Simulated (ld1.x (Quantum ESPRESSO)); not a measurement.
# A TM potential for Fe, from input to tests

Task: generate the file, and judge it by its errors in other configurations, its logarithmic derivatives, its ghosts and its cutoff.

Method: ld1.x (Quantum ESPRESSO) 7.5, PBEsol, scalar-relativistic.

### 1 Settings

The settings as typed:

| Item | Value |
| --- | --- |
| element | iron (Fe, Z = 26) |
| type | norm-conserving Troullier–Martins (Kleinman–Bylander form) |
| frozen core | [Ar] |
| valence charge | 8 |
| reference configuration | 3d6 4s1 4p0 (charge +1) |
| partial waves | 4s (bound): rc 2.40 bohr; 4p (bound, empty): rc 2.50 bohr; 3d (bound): rc 1.40 bohr |
| local potential | all-electron potential smoothed inside 2.45 bohr (lloc = -1) |
| core correction | a·sin(br)/r model core inside 0.85 bohr |

The outer shells as boxes (Hund's rule for the drawing; the calculation is spin-unpolarised):

```
[Ar] core
3d [↑↓][↑ ][↑ ][↑ ][↑ ]
4s [↑ ]
4p [  ][  ][  ]
```

The nodes and maxima of the atom's own shells, from an earlier all-electron run, set the scale for the radii.

All-electron outer shells of the reference configuration (PBEsol, scalar-relativistic, ld1.x):

| shell | level (eV) | outermost node (bohr) | outermost maximum (bohr) |
| --- | --- | --- | --- |
| 3s | -102.30 | 0.33 | 0.70 |
| 3p | -68.47 | 0.30 | 0.72 |
| 3d | -15.98 | – | 0.71 |
| 4s | -12.33 | 1.00 | 2.29 |
| 4p | -7.29 | 1.09 | 2.83 |

### 2 The generation run

File Fe.in:

```
 &input
   title='Fe', zed=26., rel=1, dft='PBESOL', iswitch=3,
   config='[Ar] 3d6 4s1 4p0',
   nld=3, rlderiv=2.70, eminld=-3.0, emaxld=5.0, deld=0.02
 /
 &inputp
   pseudotype=2, tm=.true., lloc=-1, rcloc=2.45,
   nlcc=.true., rcore=0.85,
   file_pseudopw='Fe.UPF', file_wfcaegen='ae.wfc', file_wfcncgen='nc.wfc', file_beta='beta', file_chi='chi'
 /
3
4S  1  0   1.00   0.00  2.40  2.40  0.0
4P  2  1   0.00   0.00  2.50  2.50  0.0
3D  3  2   6.00   0.00  1.40  1.40  0.0
 &test
   configts(1)='3d6 4s1 4p0'
 /
```

Run with:

```
$ ld1.x < Fe.in > Fe.out
```

Output in Fe.out (without the banner and most projector matrices):

```text
     Program LD1 v.7.5
     --------------------------- All-electron run ----------------------------

     Fe
     scalar relativistic calculation

     atomic number is 26.00
     dft =PBESOL   lsd =0 sic =0 latt =0  beta=0.20 tr2=1.0E-14
     Exchange-correlation= PBESOL
                           (   1   4  10   8   0   0   0)
     mesh =1191 r(mesh) = 101.18024 a.u. xmin = -7.00 dx = 0.01250
     1 Ry =  13.60569312 eV, c = 137.03599908

     n l     nl                  e(Ry)          e(Ha)          e(eV)
     1 0     1S 1( 2.00)      -514.5113      -257.2557     -7000.2834
     2 0     2S 1( 2.00)       -60.8010       -30.4005      -827.2397
     2 1     2P 1( 6.00)       -51.9201       -25.9601      -706.4093
     3 0     3S 1( 2.00)        -7.5187        -3.7594      -102.2975
     3 1     3P 1( 6.00)        -5.0324        -2.5162       -68.4689
     3 2     3D 1( 6.00)        -1.1748        -0.5874       -15.9836
     4 0     4S 1( 1.00)        -0.9060        -0.4530       -12.3262
     4 1     4P 1( 0.00)        -0.5361        -0.2681        -7.2943

     final scf error:  7.3E-16 reached in  24 iterations

     Etot =   -2541.883795 Ry,   -1270.941898 Ha,  -34584.090871 eV

     Ekin =    2572.023056 Ry,    1286.011528 Ha,   34994.156399 eV
     Encl =   -6065.673268 Ry,   -3032.836634 Ha,  -82527.689066 eV
     Eh   =    1060.058888 Ry,     530.029444 Ha,   14422.835920 eV
     Exc  =    -108.292471 Ry,     -54.146235 Ha,   -1473.394123 eV

     normalization and overlap integrals

     s(1S/1S) =  1.000000  <r> =   0.0585  <r2> =    0.0046  r(max) =   0.0385
     s(2S/2S) =  1.000000  <r> =   0.2672  <r2> =    0.0843  r(max) =   0.2213
     s(2P/2P) =  1.000000  <r> =   0.2356  <r2> =    0.0683  r(max) =   0.1790
     s(3S/3S) =  1.000000  <r> =   0.8117  <r2> =    0.7611  r(max) =   0.6990
     s(3P/3P) =  1.000000  <r> =   0.8587  <r2> =    0.8704  r(max) =   0.7167
     s(3D/3D) =  1.000000  <r> =   1.1118  <r2> =    1.6366  r(max) =   0.7078
     s(4S/4S) =  1.000000  <r> =   2.6994  <r2> =    8.3420  r(max) =   2.2920
     s(4P/4P) =  1.000000  <r> =   3.4247  <r2> =   13.5452  r(max) =   2.8346

     ------------------------ End of All-electron run ------------------------

     --------------------- Generating NC pseudopotential ---------------------

      Generating local potential from pseudized AE potential:
      Matching radius rcloc =   2.4500

      Local pseudo, rcloc= 2.440 Estimated cut-off energy=     3.89 Ry

      Computing core charge for nlcc:

       r > 0.85 : true rho core
       r < 0.85 : rho core = a sin(br)/r    a=  16.40  b=   2.77

      Integrated core pseudo-charge :   8.61

      Wfc   4S  rcut= 2.380  Using Troullier-Martins method

      Wfc   4P  rcut= 2.502  Using Troullier-Martins method

      Wfc   3D  rcut= 1.408  Using Troullier-Martins method

     ------------------- End of pseudopotential generation -------------------

     [... the all-electron block is printed once more ...]


     Computing logarithmic derivative in   2.71332
     Computing logarithmic derivative in   2.71332
     Computing the partial wave expansion
     R is outside the sphere for l=    0 j= 0.00
     R is outside the sphere for l=    1 j= 0.00
     R is outside the sphere for l=    2 j= 0.00

     ---------------------- Testing the pseudopotential ----------------------

     Fe
     scalar relativistic calculation

     atomic number is 26.00   valence charge is  8.00
     dft =PBESOL   lsd =0 sic =0 latt =0  beta=0.20 tr2=1.0E-14
     mesh =1191 r(mesh) = 101.18024 xmin = -7.00 dx = 0.01250

     n l     nl             e AE (Ry)        e PS (Ry)    De AE-PS (Ry)
     3 2     3D   1( 6.00)       -1.17477       -1.17478        0.00000
     1 0     4S   1( 1.00)       -0.90596       -0.90596        0.00000
     2 1     4P   1( 0.00)       -0.53612       -0.53612       -0.00000

     eps = 5.0E-16  iter =  4

     Etot =   -2541.883795 Ry,   -1270.941898 Ha,  -34584.090871 eV
     Etotps =   -56.464253 Ry,     -28.232126 Ha,    -768.235297 eV

     Ekin =      70.187643 Ry,      35.093821 Ha,     954.951530 eV
     Encl =     -80.196314 Ry,     -40.098157 Ha,   -1091.126440 eV
     Ehrt =      34.831279 Ry,      17.415640 Ha,     473.903699 eV
     Ecxc =     -26.600710 Ry,     -13.300355 Ha,    -361.921094 eV
     (Ecc =     -14.679403 Ry,      -7.339702 Ha,    -199.723456 eV)
     Epseu=     -54.686151 Ry,     -27.343076 Ha,    -744.042991 eV

     ---------------------- End of pseudopotential test ----------------------
```

It took 0.95 s on 1 thread of Neoverse-V2, shared host. (Generation and the later configuration tests together.)

Partial waves on a coarse radial grid (AE all-electron, PS pseudo):

```tsv
r (bohr)	4s AE	4s PS	3d AE	3d PS
0.125	0.1338	0.0185	0.1144	0.0254
0.250	0.1245	0.0379	0.4054	0.1754
0.375	-0.1052	0.0592	0.6708	0.4620
0.500	-0.2683	0.0834	0.8395	0.7719
0.625	-0.3060	0.1118	0.9161	0.9727
0.750	-0.2474	0.1453	0.9265	1.0217
0.875	-0.1351	0.1850	0.8967	0.9671
1.000	-0.0014	0.2316	0.8454	0.8771
1.125	0.1332	0.2851	0.7842	0.7921
1.250	0.2574	0.3446	0.7200	0.7206
1.375	0.3657	0.4079	0.6566	0.6566
1.500	0.4561	0.4714	0.5962	0.5962
1.625	0.5287	0.5312	0.5397	0.5397
1.750	0.5847	0.5830	0.4876	0.4876
1.875	0.6257	0.6240	0.4398	0.4398
2.000	0.6534	0.6526	0.3963	0.3963
2.125	0.6696	0.6694	0.3568	0.3568
2.250	0.6760	0.6760	0.3210	0.3210
2.375	0.6742	0.6742	0.2886	0.2886
2.500	0.6655	0.6655	0.2592	0.2592
2.625	0.6512	0.6512	0.2327	0.2327
2.750	0.6325	0.6325	0.2087	0.2087
2.875	0.6103	0.6103	0.1870	0.1870
3.000	0.5855	0.5855	0.1675	0.1675
3.125	0.5589	0.5589	0.1499	0.1499
3.250	0.5310	0.5310	0.1340	0.1340
```

### 3 Transferability test

File Fe.test.in:

```
 &input
   title='Fe', zed=26., rel=1, dft='PBESOL', iswitch=2,
   config='[Ar] 3d6 4s1 4p0'
 /
 &test
   file_pseudo='Fe.UPF', nconf=8,
   configts(1)='3d6 4s1 4p0',
   configts(2)='3d6 4s2 4p0',
   configts(3)='3d6 4s0 4p0',
   configts(4)='3d5 4s0 4p0',
   configts(5)='3d6 4s1 4p1',
   configts(6)='3d4 4s0 4p0',
   configts(7)='3d6 4s0 4p1',
   configts(8)='3d7 4s0 4p0'
 /
```

Run with:

```
$ ld1.x < Fe.test.in > Fe.test.out
```

Fe.test.out, the pseudopotential blocks, each with the warnings that came before it:

```text
     ---------------------- Testing the pseudopotential ----------------------

     Fe
     scalar relativistic calculation

     atomic number is 26.00   valence charge is  8.00
     dft =PBESOL   lsd =0 sic =0 latt =0  beta=0.20 tr2=1.0E-14
     mesh =1191 r(mesh) = 101.18024 xmin = -7.00 dx = 0.01250

     n l     nl             e AE (Ry)        e PS (Ry)    De AE-PS (Ry)
     3 2     3D   1( 6.00)       -1.17477       -1.17478        0.00000
     1 0     4S   1( 1.00)       -0.90596       -0.90596        0.00000
     2 1     4P   1( 0.00)       -0.53612       -0.53612       -0.00000

     eps = 6.8E-15  iter =  4

     Etot =   -2541.883795 Ry,   -1270.941898 Ha,  -34584.090870 eV
     Etotps =   -56.464253 Ry,     -28.232127 Ha,    -768.235303 eV

     Ekin =      70.187642 Ry,      35.093821 Ha,     954.951512 eV
     Encl =     -80.196314 Ry,     -40.098157 Ha,   -1091.126436 eV
     Ehrt =      34.831279 Ry,      17.415640 Ha,     473.903695 eV
     Ecxc =     -26.600710 Ry,     -13.300355 Ha,    -361.921093 eV
     (Ecc =     -14.679403 Ry,      -7.339702 Ha,    -199.723456 eV)
     Epseu=     -54.686150 Ry,     -27.343075 Ha,    -744.042981 eV

     ---------------------- End of pseudopotential test ----------------------

     ---------------------- Testing the pseudopotential ----------------------

     Fe
     scalar relativistic calculation

     atomic number is 26.00   valence charge is  8.00
     dft =PBESOL   lsd =0 sic =0 latt =0  beta=0.20 tr2=1.0E-14
     mesh =1191 r(mesh) = 101.18024 xmin = -7.00 dx = 0.01250

     n l     nl             e AE (Ry)        e PS (Ry)    De AE-PS (Ry)
     3 2     3D   1( 6.00)       -0.55338       -0.55835        0.00496
     1 0     4S   1( 2.00)       -0.39031       -0.38977       -0.00054
     2 1     4P   1( 0.00)       -0.09549       -0.09542       -0.00008

     eps = 6.7E-16  iter =  9

     Etot =   -2542.526533 Ry,   -1271.263267 Ha,  -34592.835771 eV
     Etotps =   -57.106662 Ry,     -28.553331 Ha,    -776.975721 eV
     dEtot_ae =      -0.642738 Ry
     dEtot_ps =      -0.642409 Ry,   Delta E=      -0.000329 Ry

     Ekin =      69.488485 Ry,      34.744242 Ha,     945.438999 eV
     Encl =     -85.273292 Ry,     -42.636646 Ha,   -1160.202240 eV
     Ehrt =      39.426711 Ry,      19.713356 Ha,     536.427736 eV
     Ecxc =     -26.942285 Ry,     -13.471142 Ha,    -366.568456 eV
     (Ecc =     -14.679403 Ry,      -7.339702 Ha,    -199.723456 eV)
     Epseu=     -53.806282 Ry,     -26.903141 Ha,    -732.071759 eV

     ---------------------- End of pseudopotential test ----------------------

     ---------------------- Testing the pseudopotential ----------------------

     Fe
     scalar relativistic calculation

     atomic number is 26.00   valence charge is  8.00
     dft =PBESOL   lsd =0 sic =0 latt =0  beta=0.20 tr2=1.0E-14
     mesh =1191 r(mesh) = 101.18024 xmin = -7.00 dx = 0.01250

     n l     nl             e AE (Ry)        e PS (Ry)    De AE-PS (Ry)
     3 2     3D   1( 6.00)       -1.88776       -1.88416       -0.00360
     1 0     4S   1( 0.00)       -1.46946       -1.47288        0.00341
     2 1     4P   1( 0.00)       -1.03466       -1.03752        0.00286

     eps = 1.0E-16  iter =  8

     Etot =   -2540.699320 Ry,   -1270.349660 Ha,  -34567.975261 eV
     Etotps =   -55.278364 Ry,     -27.639182 Ha,    -752.100463 eV
     dEtot_ae =       1.184475 Ry
     dEtot_ps =       1.185889 Ry,   Delta E=      -0.001413 Ry

     Ekin =      71.162559 Ry,      35.581280 Ha,     968.215940 eV
     Encl =     -74.297776 Ry,     -37.148888 Ha,   -1010.872743 eV
     Ehrt =      30.172768 Ry,      15.086384 Ha,     410.521425 eV
     Ecxc =     -26.258557 Ry,     -13.129278 Ha,    -357.265864 eV
     (Ecc =     -14.679403 Ry,      -7.339702 Ha,    -199.723456 eV)
     Epseu=     -56.057359 Ry,     -28.028679 Ha,    -762.699221 eV

     ---------------------- End of pseudopotential test ----------------------

     Warning: n=3, l=2 expected 0 nodes, found 1
     ---------------------- Testing the pseudopotential ----------------------

     Fe
     scalar relativistic calculation

     atomic number is 26.00   valence charge is  8.00
     dft =PBESOL   lsd =0 sic =0 latt =0  beta=0.20 tr2=1.0E-14
     mesh =1191 r(mesh) = 101.18024 xmin = -7.00 dx = 0.01250

     n l     nl             e AE (Ry)        e PS (Ry)    De AE-PS (Ry)
     3 2     3D   1( 5.00)       -3.17346       -3.23572        0.06226  !
     1 0     4S   1( 0.00)       -2.27969       -2.29478        0.01509  !
     2 1     4P   1( 0.00)       -1.75335       -1.75887        0.00552  !

     eps = 3.8E-16  iter =  7

     Etot =   -2538.186606 Ry,   -1269.093303 Ha,  -34533.788044 eV
     Etotps =   -52.739788 Ry,     -26.369894 Ha,    -717.561377 eV
     dEtot_ae =       3.697190 Ry
     dEtot_ps =       3.724465 Ry,   Delta E=      -0.027275 Ry

     Ekin =      64.976380 Ry,      32.488190 Ha,     884.048685 eV
     Encl =     -63.882382 Ry,     -31.941191 Ha,    -869.164084 eV
     Ehrt =      22.560618 Ry,      11.280309 Ha,     306.952841 eV
     Ecxc =     -24.857186 Ry,     -12.428593 Ha,    -338.199247 eV
     (Ecc =     -14.679403 Ry,      -7.339702 Ha,    -199.723456 eV)
     Epseu=     -51.537218 Ry,     -25.768609 Ha,    -701.199573 eV

     ---------------------- End of pseudopotential test ----------------------

     ---------------------- Testing the pseudopotential ----------------------

     Fe
     scalar relativistic calculation

     atomic number is 26.00   valence charge is  8.00
     dft =PBESOL   lsd =0 sic =0 latt =0  beta=0.20 tr2=1.0E-14
     mesh =1191 r(mesh) = 101.18024 xmin = -7.00 dx = 0.01250

     n l     nl             e AE (Ry)        e PS (Ry)    De AE-PS (Ry)
     3 2     3D   1( 6.00)       -0.67642       -0.68089        0.00447
     1 0     4S   1( 1.00)       -0.46829       -0.46815       -0.00014
     2 1     4P   1( 1.00)       -0.15574       -0.15569       -0.00005

     eps = 5.9E-15  iter =  9

     Etot =   -2542.222653 Ry,   -1271.111327 Ha,  -34588.701273 eV
     Etotps =   -56.803037 Ry,     -28.401519 Ha,    -772.844691 eV
     dEtot_ae =      -0.338858 Ry
     dEtot_ps =      -0.338784 Ry,   Delta E=      -0.000075 Ry

     Ekin =      70.127984 Ry,      35.063992 Ha,     954.139836 eV
     Encl =     -84.207463 Ry,     -42.103732 Ha,   -1145.700901 eV
     Ehrt =      38.506256 Ry,      19.253128 Ha,     523.904304 eV
     Ecxc =     -26.848261 Ry,     -13.424130 Ha,    -365.289194 eV
     (Ecc =     -14.679403 Ry,      -7.339702 Ha,    -199.723456 eV)
     Epseu=     -54.381554 Ry,     -27.190777 Ha,    -739.898736 eV

     ---------------------- End of pseudopotential test ----------------------

     ---------------------- Testing the pseudopotential ----------------------

     Fe
     scalar relativistic calculation

     atomic number is 26.00   valence charge is  8.00
     dft =PBESOL   lsd =0 sic =0 latt =0  beta=0.20 tr2=1.0E-14
     mesh =1191 r(mesh) = 101.18024 xmin = -7.00 dx = 0.01250

     n l     nl             e AE (Ry)        e PS (Ry)    De AE-PS (Ry)
     3 2     3D   1( 4.00)       -4.65504       -4.81299        0.15795  !
     1 0     4S   1( 0.00)       -3.19327       -3.27324        0.07997  !
     2 1     4P   1( 0.00)       -2.58439       -2.61942        0.03503  !

     eps = 7.3E-16  iter = 12

     Etot =   -2534.287505 Ry,   -1267.143752 Ha,  -34480.738072 eV
     Etotps =   -48.731786 Ry,     -24.365893 Ha,    -663.029722 eV
     dEtot_ae =       7.596291 Ry
     dEtot_ps =       7.732468 Ry,   Delta E=      -0.136177 Ry

     Ekin =      56.073572 Ry,      28.036786 Ha,     762.919816 eV
     Encl =     -52.261745 Ry,     -26.130872 Ha,    -711.057259 eV
     Ehrt =      15.279840 Ry,       7.639920 Ha,     207.892811 eV
     Ecxc =     -23.130986 Ry,     -11.565493 Ha,    -314.713095 eV
     (Ecc =     -14.679403 Ry,      -7.339702 Ha,    -199.723456 eV)
     Epseu=     -44.692467 Ry,     -22.346234 Ha,    -608.071996 eV

     ---------------------- End of pseudopotential test ----------------------

     ---------------------- Testing the pseudopotential ----------------------

     Fe
     scalar relativistic calculation

     atomic number is 26.00   valence charge is  8.00
     dft =PBESOL   lsd =0 sic =0 latt =0  beta=0.20 tr2=1.0E-14
     mesh =1191 r(mesh) = 101.18024 xmin = -7.00 dx = 0.01250

     n l     nl             e AE (Ry)        e PS (Ry)    De AE-PS (Ry)
     3 2     3D   1( 6.00)       -1.27821       -1.27948        0.00127
     1 0     4S   1( 0.00)       -0.96948       -0.97013        0.00065
     2 1     4P   1( 1.00)       -0.59325       -0.59339        0.00014

     eps = 1.9E-15  iter =  8

     Etot =   -2541.510683 Ry,   -1270.755342 Ha,  -34579.014423 eV
     Etotps =   -56.090874 Ry,     -28.045437 Ha,    -763.155223 eV
     dEtot_ae =       0.373112 Ry
     dEtot_ps =       0.373379 Ry,   Delta E=      -0.000267 Ry

     Ekin =      70.884941 Ry,      35.442470 Ha,     964.438750 eV
     Encl =     -79.276060 Ry,     -39.638030 Ha,   -1078.605744 eV
     Ehrt =      34.112873 Ry,      17.056437 Ha,     464.129286 eV
     Ecxc =     -26.516245 Ry,     -13.258123 Ha,    -360.771897 eV
     (Ecc =     -14.679403 Ry,      -7.339702 Ha,    -199.723456 eV)
     Epseu=     -55.296383 Ry,     -27.648191 Ha,    -752.345618 eV

     ---------------------- End of pseudopotential test ----------------------

     ---------------------- Testing the pseudopotential ----------------------

     Fe
     scalar relativistic calculation

     atomic number is 26.00   valence charge is  8.00
     dft =PBESOL   lsd =0 sic =0 latt =0  beta=0.20 tr2=1.0E-14
     mesh =1191 r(mesh) = 101.18024 xmin = -7.00 dx = 0.01250

     n l     nl             e AE (Ry)        e PS (Ry)    De AE-PS (Ry)
     3 2     3D   1( 7.00)       -0.84291       -0.82183       -0.02108  !
     1 0     4S   1( 0.00)       -0.78389       -0.79396        0.01007  !
     2 1     4P   1( 0.00)       -0.44991       -0.45866        0.00875  !

     eps = 3.8E-15  iter =  9

     Etot =   -2542.041982 Ry,   -1271.020991 Ha,  -34586.243109 eV
     Etotps =   -56.604567 Ry,     -28.302284 Ha,    -770.144370 eV
     dEtot_ae =      -0.158187 Ry
     dEtot_ps =      -0.140314 Ry,   Delta E=      -0.017873 Ry

     Ekin =      74.482468 Ry,      37.241234 Ha,    1013.385604 eV
     Encl =     -82.886525 Ry,     -41.443262 Ha,   -1127.728619 eV
     Ehrt =      37.232794 Ry,      18.616397 Ha,     506.577966 eV
     Ecxc =     -27.237342 Ry,     -13.618671 Ha,    -370.582915 eV
     (Ecc =     -14.679403 Ry,      -7.339702 Ha,    -199.723456 eV)
     Epseu=     -58.195963 Ry,     -29.097981 Ha,    -791.796407 eV

     ---------------------- End of pseudopotential test ----------------------
```

Excitation and ionisation energies from 3d6 4s1 4p0, with the error of the potential. A star marks tests that logged a warning.

```csv
valence configuration,charge,ΔE all-electron (eV),error AE − PS (meV)
3d6 4s2 4p0,0,-8.745,-4.5
3d6 4s0 4p0,+2,16.116,-19
3d5 4s0 4p0 *,+3,50.303,-371
3d6 4s1 4p1,0,-4.610,-1.0
3d4 4s0 4p0,+4,103.353,-1853
3d6 4s0 4p1,+1,5.076,-3.6
3d7 4s0 4p0,+1,-2.152,-243
```

### 4 Logarithmic derivatives

Taken from the files of the generation run. The phase is arctan(r·u′/u) with u = r·R, unwrapped, with energies in Ry. A pole is an energy at which the radial function vanishes at the test radius. The pseudo phase is shifted by a multiple of π to meet the all-electron one at the reference energy. Levels narrower than the energy grid can be missing from the poles. The last column is the largest difference on the grid between −1 and +1 Ry.

```tsv
channel	radius (bohr)	reference (Ry)	poles AE	poles PS	window around the reference with phases within 0.05 rad (Ry)	largest difference near zero (rad)
s	2.71	-0.91	0.59	0.48, 2.87	below 1.1	0.031
p	2.71	-0.54	1.53	1.31	below 1.8	0.020
d	2.71	-1.17	-1.08, 3.18	-1.08, 3.86	below 0.1	0.345
```

Phases (rad) along the scan:

```tsv
E (Ry)	d AE	d PS	s AE	s PS
-3.00	1.340	1.341	1.277	1.275
-2.52	1.313	1.314	1.219	1.216
-2.04	1.268	1.270	1.112	1.109
-1.56	1.147	1.151	0.854	0.850
-1.08	-1.567	-1.565	-0.064	-0.066
-0.60	-1.870	-1.860	-1.105	-1.108
-0.12	-2.025	-1.998	-1.407	-1.414
0.36	-2.321	-2.228	-1.532	-1.547
0.84	-3.164	-2.818	-1.607	-1.638
1.32	-4.106	-3.826	-1.666	-1.744
1.80	-4.439	-4.307	-1.725	-2.068
2.28	-4.580	-4.496	-1.796	-4.384
2.76	-4.661	-4.593	-1.905	-4.684
3.24	-4.718	-4.655	-2.125	-4.782
3.72	-4.767	-4.701	-2.756	-4.862
4.20	-4.816	-4.738	-3.849	-4.963
4.68	-4.875	-4.773	-4.295	-5.156
```

### 5 Cutoff and ghost test in a Bessel basis

This step uses the generator's waves and projectors in a separate script. Basis: spherical Bessel functions vanishing at 20 bohr, q² up to the cutoff; potential fixed at the reference.

All-electron valence levels (Ry): 4s -0.9060, 4p -0.5361, 3d -1.1748. The lowest levels of each channel (Ry) by cutoff; the last column sums, over occupied levels, occupation times the distance from the level at 400 Ry. A positive value at high cutoff is not a bound level.

```tsv
cutoff (Ry)	s #1	p #1	d #1	f #1	Σ f·Δε (mRy)
8	-0.9026	-0.5352	-0.2198	-0.0535	5733.1
21	-0.9057	-0.5362	-0.2322	-0.0535	5655.6
45	-0.9060	-0.5362	-0.4080	-0.0535	4600.7
80	-0.9060	-0.5362	-1.0987	-0.0535	456.6
120	-0.9060	-0.5362	-1.1740	-0.0535	4.4
140	-0.9060	-0.5362	-1.1745	-0.0535	1.4
200	-0.9060	-0.5362	-1.1747	-0.0535	0.6
260	-0.9060	-0.5362	-1.1748	-0.0535	0.1
400	-0.9060	-0.5362	-1.1748	-0.0535	0.0
```

The sum stays within 10 mRy from 120 Ry and within 1 mRy from 200 Ry. The sum leaves out empty levels, which can need more. Ghost test: no level below the all-electron spectrum of its channel (s, p, d, f tested).

### 6 Results

| quantity | value |
| --- | --- |
| cutoffs for 10 and 1 mRy, occupied levels | 120 Ry and 200 Ry |
| bound ghosts | none found |
| largest test error (AE − PS) | -1853 meV, for 3d4 4s0 4p0 |
| largest phase difference near zero energy, channels read | 0.345 rad |

**Reading.** The worst unpolarised test, 3d4 4s0 4p0, is off by 1853 meV on 103.4 eV; by total energies transferability rates as poor. That test lies far up in energy; among those under 40 eV, nearer to bonding, the largest error is 243 meV. By its cutoff, 120 Ry for the looser tolerance, it is hard. The slowest occupied level is 3d: taken alone it needs 120 Ry to come within 1 mRy, against 18 Ry for 4s. The Bessel-basis test finds no level below the valence levels. Of the channels read, d scatters worst near zero energy, by up to 0.35 rad. These are tests on the free atom; a crystal test is still owed.
